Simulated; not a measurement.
# BLYP/def2-SVP run of C3H6O3 (1,3,5-trioxane)

What is the electronic atomisation energy of C3H6O3 (1,3,5-trioxane) at BLYP/def2-SVP? 

The calculation is run with an electronic-structure code.

## 1. The molecule

The species is C3H6O3 (12 atoms), typed as a singlet with charge 0. SMILES: `C1OCOCO1`. The coordinates come from a PBE0-D4/def2-TZVP relaxation.

Bond lengths: C1–O2 1.406 Å, O2–C3 1.406 Å, C3–O4 1.398 Å, O4–C5 1.404 Å, C1–O6 1.398 Å, C5–O6 1.404 Å, C1–H7 1.100 Å, C1–H8 1.090 Å, C3–H9 1.090 Å, C3–H10 1.100 Å, C5–H11 1.097 Å, C5–H12 1.097 Å. Some angles: C1–O2–C3 110.4°, O2–C1–O6 110.7°, O2–C3–O4 110.7°, C3–O4–C5 110.4°, O4–C5–O6 110.9°, C1–O6–C5 110.4°, O2–C1–H7 109.9°, O2–C1–H8 108.0°, O6–C1–H7 110.3°, O6–C1–H8 107.8°.

## 2. The energy at BLYP/def2-SVP

Input file molecule.yaml:

```yaml
crystal:
  periodic: [false, false, false]
  atoms:
    - {symbol: C, position_ang: [-0.908600, -0.603100, 0.776800]}
    - {symbol: O, position_ang: [0.282700, -0.252400, 1.436900]}
    - {symbol: C, position_ang: [1.174400, 0.367100, 0.543000]}
    - {symbol: O, position_ang: [1.015900, -0.147200, -0.747600]}
    - {symbol: C, position_ang: [-0.237900, 0.214400, -1.266900]}
    - {symbol: O, position_ang: [-1.194600, 0.309800, -0.243100]}
    - {symbol: H, position_ang: [-0.823100, -1.619600, 0.365200]}
    - {symbol: H, position_ang: [-1.720800, -0.556600, 1.501700]}
    - {symbol: H, position_ang: [2.189000, 0.139800, 0.869000]}
    - {symbol: H, position_ang: [1.009000, 1.454600, 0.542700]}
    - {symbol: H, position_ang: [-0.501500, -0.561900, -1.995500]}
    - {symbol: H, position_ang: [-0.207400, 1.199600, -1.748200]}
basis:
  gaussian:
    orbitals: def2-SVP
hamiltonian:
  xc: {name: BLYP}
accuracy: high
output:
  orbitals: {seedname: orbitals}
```

The run is started by

```console
$ dft run molecule.yaml --threads 1 --pin off --max-ram 3480MiB --events-out events.jsonl --progress --plain --runs-dir runs
```

Log:

```text
Warning: RAYON_NUM_THREADS=1 ignored (pool sized by the plan → 1); use --threads N
Functional definition: BLYP
  name "BLYP"
  parameter beta = 0.0042
  parameter a = 0.04918
  parameter b = 0.132
  parameter c = 0.2533
  parameter d = 0.349
  exchange = b88_x(beta = beta)
  correlation = lyp_c(a = a, b = b, c = c, d = d)
2837 factors; integrals over basis functions are off by at most 3.4e-9 eV
mean field evaluation 1: about -9331.8547 eV, gradient 5.8e1 eV
mean field evaluation 2: about -9324.1077 eV, gradient 8.7e1 eV
mean field evaluation 4: about -9338.8503 eV, gradient 4.3e0 eV
mean field evaluation 8: about -9338.8926 eV, gradient 9.3e-2 eV
mean field evaluation 16: about -9338.8927 eV, gradient 1.5e-5 eV
mean field -9338.89265882 eV, -343.1979750827 hartree, gradient 5.8e-8 eV, S^2 0.000000; 0 other end points of the search recorded, 0 dependent functions left out
reference -9338.89271734 eV, -343.1979772334 hartree; 24, 24 occupied and 90, 90 virtual orbitals, 2837 factors
Total energy: -9338.89271734 eV, -343.1979772334 hartree
```

Wall time 5.7 s (1 thread of Intel Xeon 6975P-C (Granite Rapids), shared host); peak memory 0.39 GiB.

## 3. The C atom at the same level

Input file in.yaml:

```yaml
basis:
  gaussian: {orbitals: def2-SVP}
crystal:
  periodic: [false, false, false]
  atoms:
    - {symbol: C, position_ang: [0.000000, 0.000000, 0.000000]}
total_charge: 0
magnetization: {spin_polarized: true, initial_magnetization: 2}
hamiltonian: {xc: {name: BLYP}}
accuracy: high
```

Run the same way, it converges to -37.80070 Eh (log not shown).

## 4. The H atom

Input file input.yaml:

```yaml
basis:
  gaussian: {orbitals: def2-SVP}
crystal:
  periodic: [false, false, false]
  atoms:
    - {symbol: H, position_ang: [0.000000, 0.000000, 0.000000]}
accuracy: high
magnetization: {spin_polarized: true, initial_magnetization: 1}
total_charge: 0
hamiltonian: {xc: {name: BLYP}}
```

Run the same way, it converges to -0.49640 Eh (log not shown).

## 5. The O atom at the same level

Input file job.yaml:

```yaml
crystal:
  periodic: [false, false, false]
  atoms:
    - {symbol: O, position_ang: [0.000000, 0.000000, 0.000000]}
basis:
  gaussian: {orbitals: def2-SVP}
magnetization: {spin_polarized: true, initial_magnetization: 2}
hamiltonian: {xc: {name: BLYP}}
accuracy: high
```

Run the same way, it converges to -74.98782 Eh (log not shown).

## 6. Summary of results

At BLYP/def2-SVP:

| quantity | value |
| --- | --- |
| molecule: total energy | -343.19798 Eh |
| molecule: HOMO energy | -5.68 eV |
| molecule: LUMO energy | 1.13 eV |
| molecule: HOMO–LUMO gap | 6.82 eV |
| C atom: total energy | -37.80070 Eh |
| C atom: ⟨S²⟩ | 2.002 |
| H atom: total energy | -0.49640 Eh |
| H atom: ⟨S²⟩ | 0.750 |
| O atom: total energy | -74.98782 Eh |
| O atom: ⟨S²⟩ | 2.002 |
| electronic atomisation energy | 50.450 eV |

In words: Taking the molecule apart into free atoms costs 50.45 eV (4868 kJ/mol), before zero-point energy and without spin-orbit coupling.
